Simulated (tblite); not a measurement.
# CH2BF3 (BH2(CF3)): levels of theory compared

We compute a comparison of 3 runs (GFN1-xTB, IPEA1-xTB, GFN2-xTB) of CH2BF3 (BH2(CF3)). 

Program for the calculation: tblite 0.8.0.

20 further runs of the same task are left out: 20 set aside as unsound or not needed.

## (1) Starting point

The species is CH2BF3 (7 atoms), meant as a singlet with charge 0. SMILES: `[H]B([H])C(F)(F)F`. The B1–H3 distance was set to 2.553 Å, away from the relaxed value. At this shape a bond of the SMILES string is far longer than usual.

Bond lengths: B1–C4 1.609 Å, C4–F5 1.349 Å, C4–F6 1.357 Å, C4–F7 1.348 Å, B1–H2 1.161 Å. Angles: B1–C4–F5 115.4°, B1–C4–F6 108.3°, B1–C4–F7 115.4°, F5–C4–F6 105.8°, F5–C4–F7 105.3°, F6–C4–F7 105.8°, H2–B1–C4 117.8°.

## (2) Energy and forces at GFN1-xTB (run 1)

xtb_job.py reads:

```python
import json
import numpy as np
from ase import Atom, Atoms
from tblite.ase import TBLite
from ase.units import kJ, mol as mol_
from ase.units import Debye

system = Atoms([
    Atom("B", (1.232515, -0.320413, 0.113507)),
    Atom("H", (2.392645, -0.369273, 0.118197)),
    Atom("H", (-0.116130, 1.839210, -0.077610)),
    Atom("C", (0.423475, -1.710673, 0.143637)),
    Atom("F", (1.033745, -2.721233, 0.795577)),
    Atom("F", (0.265195, -2.138223, -1.134663)),
    Atom("F", (-0.817635, -1.647353, 0.666837)),
])
start = system.get_positions()

system.calc = TBLite(method="GFN1-xTB", accuracy=0.1)
print(f"Energy: {system.get_potential_energy() / (kJ / mol_):.6f} kJ/mol")
print(f"Dipole: {np.linalg.norm(system.get_dipole_moment()) / Debye:.4f} D")
for a, q in zip(system, system.get_charges()):
    print(f"{a.symbol}{a.index + 1} {q:+.4f}")
print("Forces (eV/angstrom):")
for a, F in zip(system, system.get_forces()):
    print(f"{a.symbol:<2} {F[0]:11.6f} {F[1]:11.6f} {F[2]:11.6f}")
json.dump(dict(energy=system.get_potential_energy(), forces=system.get_forces().tolist(), dipole=system.get_dipole_moment().tolist(), charges=system.get_charges().tolist(),
               symbols=system.get_chemical_symbols(), start=start.tolist(), final=system.positions.tolist()), open("results.json", "w"))
```

The run is started by

```
$ python xtb_job.py
```

The program printed:

```text
------------------------------------------------------------
  cycle        total energy    energy error   density error
------------------------------------------------------------
      1     -19.39976286106  -1.9449013E+01   5.5864486E-01
      2     -19.61116283583  -2.1139997E-01   4.8510567E-01
      3     -19.80435750363  -1.9319467E-01   2.1094629E-01
      4     -19.79641849808   7.9390056E-03   1.7208892E-01
      5     -19.80704287294  -1.0624375E-02   1.0306006E-01
      6     -19.81068021948  -3.6373465E-03   9.6813139E-02
      7     -19.82821295239  -1.7532733E-02   6.1896292E-03
      8     -19.82825008831  -3.7135913E-05   4.5022710E-03
      9     -19.82828655899  -3.6470683E-05   1.2267290E-03
     10     -19.82828864603  -2.0870406E-06   6.2267609E-04
     11     -19.82828934866  -7.0263089E-07   1.4545716E-04
     12     -19.82828939093  -4.2272827E-08   6.8201900E-06
     13     -19.82828939103  -9.3468344E-11   2.1700408E-06
     14     -19.82828939104  -9.2370556E-12   2.0045958E-07
------------------------------------------------------------

 total:                                   0.004 sec
Energy: -52059.166633 kJ/mol
Dipole: 2.4123 D
B1 +0.2417
H2 -0.0254
H3 -0.0513
C4 +0.5810
F5 -0.2452
F6 -0.2486
F7 -0.2522
Forces (eV/angstrom):
B    -1.523804    1.165002   -0.107941
H     0.456770    0.277648   -0.021775
H     1.200375   -1.897793    0.170266
C    -0.689064   -0.303421   -0.197652
F     0.165022    0.366110   -0.030556
F     0.167361    0.260026    0.233504
F     0.223340    0.132428   -0.045847
```

Wall time 0.27 s (1 thread of Intel Xeon at 2.70GHz, shared host).

## (3) Energy and forces at IPEA1-xTB (run 2)

geom.xyz reads:

```xyz
7

B      1.232515    -0.320413     0.113507
H      2.392645    -0.369273     0.118197
H     -0.116130     1.839210    -0.077610
C      0.423475    -1.710673     0.143637
F      1.033745    -2.721233     0.795577
F      0.265195    -2.138223    -1.134663
F     -0.817635    -1.647353     0.666837
```

calc.py reads:

```python
# IPEA1-xTB energy and gradient with ASE
import json
import numpy as np
from ase.io import read
from tblite.ase import TBLite
from ase.units import Hartree
from ase.units import Debye

system = read("geom.xyz")
start = system.get_positions()

system.calc = TBLite(method="IPEA1-xTB", accuracy=0.1, spin_polarization=1.0)
print(f"E: {system.get_potential_energy() / Hartree:.6f} Eh")
print(f"Dipole: {np.linalg.norm(system.get_dipole_moment()) / Debye:.4f} D")
for a, q in zip(system, system.get_charges()):
    print(f"{a.symbol}{a.index + 1} {q:+.4f}")
print("Forces (eV/angstrom):")
for a, F in zip(system, system.get_forces()):
    print(f"{a.symbol:<2} {F[0]:11.6f} {F[1]:11.6f} {F[2]:11.6f}")
json.dump(dict(energy=system.get_potential_energy(), forces=system.get_forces().tolist(), dipole=system.get_dipole_moment().tolist(), charges=system.get_charges().tolist(),
               symbols=system.get_chemical_symbols(), start=start.tolist(), final=system.positions.tolist()), open("results.json", "w"))
```

The run is started by

```
$ python calc.py
```

The program printed:

```text
------------------------------------------------------------
  cycle        total energy    energy error   density error
------------------------------------------------------------
      1     -20.61744562544  -2.0688020E+01   3.1983735E-01
      2     -20.79435037849  -1.7690475E-01   2.7837839E-01
      3     -21.07334799902  -2.7899762E-01   1.2640074E-01
      4     -21.07659586028  -3.2478613E-03   2.2893907E-02
      5     -21.07698213654  -3.8627626E-04   1.7077131E-02
      6     -21.07906336441  -2.0812279E-03   2.0662927E-03
      7     -21.07911566061  -5.2296204E-05   4.2106024E-04
      8     -21.07911625094  -5.9032748E-07   2.3472051E-04
      9     -21.07911654298  -2.9204291E-07   1.4048322E-04
     10     -21.07911665401  -1.1102569E-07   4.1798800E-05
     11     -21.07911666479  -1.0782351E-08   8.2523395E-07
------------------------------------------------------------

 total:                                   0.010 sec
E: -21.079117 Eh
Dipole: 2.3919 D
B1 +0.0957
H2 +0.0011
H3 +0.0283
C4 +0.3057
F5 -0.1332
F6 -0.1391
F7 -0.1585
Forces (eV/angstrom):
B    -2.230276    1.993714   -0.236705
H     0.722968    0.343063   -0.041840
H     1.854448   -3.013108    0.272120
C    -0.770969    0.468263   -0.046398
F     0.555953    0.003045    0.229284
F     0.202044    0.111741   -0.342017
F    -0.334167    0.093282    0.165556
```

Run time: 1.1 s. Hardware: 1 thread of Intel Xeon at 2.70GHz, shared host; peak memory 0.091 GiB.

## (4) Energy and forces at GFN2-xTB (run 3)

xtb_job.py reads:

```python
import json
import numpy as np
from tblite.interface import Calculator

symbols = ["B", "H", "H", "C", "F", "F", "F"]
numbers = np.array([5, 1, 1, 6, 9, 9, 9])
positions = np.array([  # bohr
    [2.329116, -0.605493, 0.214497],
    [4.521444, -0.697825, 0.223360],
    [-0.219454, 3.475603, -0.146662],
    [0.800252, -3.232703, 0.271435],
    [1.953495, -5.142385, 1.503423],
    [0.501146, -4.040656, -2.144202],
    [-1.545106, -3.113046, 1.260139],
])

calc = Calculator("GFN2-xTB", numbers, positions, charge=0, uhf=0)
calc.set("accuracy", 0.1)
sp = calc.singlepoint()

print(f"total energy: {sp.get('energy') * 2625.4996:.8f} kJ/mol")
eps = np.atleast_2d(sp.get("orbital-energies")) * 27.211386
occ = np.atleast_2d(sp.get("orbital-occupations"))
filled = occ.sum(axis=0) if eps.shape[0] == 1 else occ[0]
homo = np.nonzero(filled > 0.5)[0].max()
print("  MO   occupation   energy/eV")
for i in range(max(0, homo - 4), min(eps.shape[1], homo + 5)):
    print(f"{i + 1:4d} {filled[i]:10.4f} {eps[0, i]:12.4f}")
mu = sp.get("dipole") * 2.541746
print(f"Dipole moment: {np.linalg.norm(mu):.4f} D, components " + " ".join(f"{c:.4f}" for c in mu))
q = sp.get("charges")
g = sp.get("gradient")
print("atom     charge      dE/dx        dE/dy        dE/dz   (Eh/bohr)")
for i, s in enumerate(symbols):
    print(f"{s:<2}{i + 1:<3} {q[i]:9.4f} {g[i, 0]:12.7f} {g[i, 1]:12.7f} {g[i, 2]:12.7f}")
print(f"gradient norm {np.linalg.norm(g):.6f} Eh/bohr")
out = {k: np.asarray(sp.get(k)).tolist() for k in ("energy", "gradient", "charges", "dipole", "orbital-energies", "orbital-occupations")}
out.update(symbols=symbols, positions=(positions * 0.529177210903).tolist())
json.dump(out, open("results.json", "w"))
```

The run is started by

```
$ python xtb_job.py
```

The program printed:

```text
------------------------------------------------------------
  cycle        total energy    energy error   density error
------------------------------------------------------------
      1     -17.93050544184  -1.7981718E+01   3.6710536E-01
      2     -17.90485861723   2.5646825E-02   3.8381603E-01
      3     -18.40795376195  -5.0309514E-01   2.1380036E-01
      4     -18.16797768005   2.3997608E-01   2.1403589E-01
      5     -18.30177326757  -1.3379559E-01   2.0126697E-01
      6     -18.39289628600  -9.1123018E-02   7.7505018E-02
      7     -18.41627487106  -2.3378585E-02   1.9712286E-02
      8     -18.41747447649  -1.1996054E-03   6.6653706E-03
      9     -18.41743596379   3.8512700E-05   4.8016880E-03
     10     -18.41742475610   1.1207689E-05   3.0630951E-03
     11     -18.41746774266  -4.2986553E-05   1.9326775E-03
     12     -18.41749242749  -2.4684837E-05   2.2819112E-04
     13     -18.41749272382  -2.9633062E-07   2.0616801E-05
     14     -18.41749271435   9.4692538E-09   3.8821342E-05
     15     -18.41749272549  -1.1132364E-08   2.4911796E-06
     16     -18.41749272548   7.0699002E-12   1.3252648E-06
------------------------------------------------------------

 total:                                   0.003 sec
total energy: -48355.11978375 kJ/mol
  MO   occupation   energy/eV
  11     2.0000     -14.5581
  12     2.0000     -14.4959
  13     2.0000     -14.4633
  14     2.0000     -13.1948
  15     2.0000     -11.4846
  16     0.0000      -9.6972
  17     0.0000      -9.6744
  18     0.0000       1.1242
  19     0.0000       1.2785
Dipole moment: 2.7470 D, components 1.7462 2.1175 0.1152
atom     charge      dE/dx        dE/dy        dE/dz   (Eh/bohr)
B 1      0.2616    0.0177643   -0.0252317    0.0025628
H 2     -0.0143    0.0017833   -0.0056213    0.0004502
H 3     -0.0336   -0.0237828    0.0387021   -0.0034582
C 4      0.4035    0.0059283   -0.0078815    0.0019953
F 5     -0.2044   -0.0016158   -0.0014042   -0.0005091
F 6     -0.2058   -0.0008242   -0.0002752   -0.0006788
F 7     -0.2070    0.0007469    0.0017118   -0.0003622
gradient norm 0.056392 Eh/bohr
```

Wall time 0.17 s (1 thread of Intel Xeon at 2.70GHz, shared host).

## (5) The series

```
run      level  spin polarization  energy (Eh)  dipole moment (D)  largest force (eV/Å)  wall time
  1   GFN1-xTB                  –   -19.828289               2.41                 2.252     0.27 s
  2  IPEA1-xTB                  1   -21.079116               2.39                 3.548      1.1 s
  3   GFN2-xTB                  –   -18.417493               2.75                 2.343     0.17 s
```

## (6) Summary of results

```
                       quantity         value
            run 3: total energy  -18.41749 Eh
           run 3: dipole moment        2.75 D
             run 3: HOMO energy     -11.48 eV
             run 3: LUMO energy      -9.70 eV
           run 3: HOMO–LUMO gap       1.79 eV
run 3: largest force on an atom    2.343 eV/Å
```

What this shows: The dipole moment (its size) runs from 2.39 D (IPEA1-xTB) to 2.75 D (GFN2-xTB). Force-field and semi-empirical energies have zeros of their own, so their totals don't compare. All runs together took 1.5 s, the longest 1.1 s.
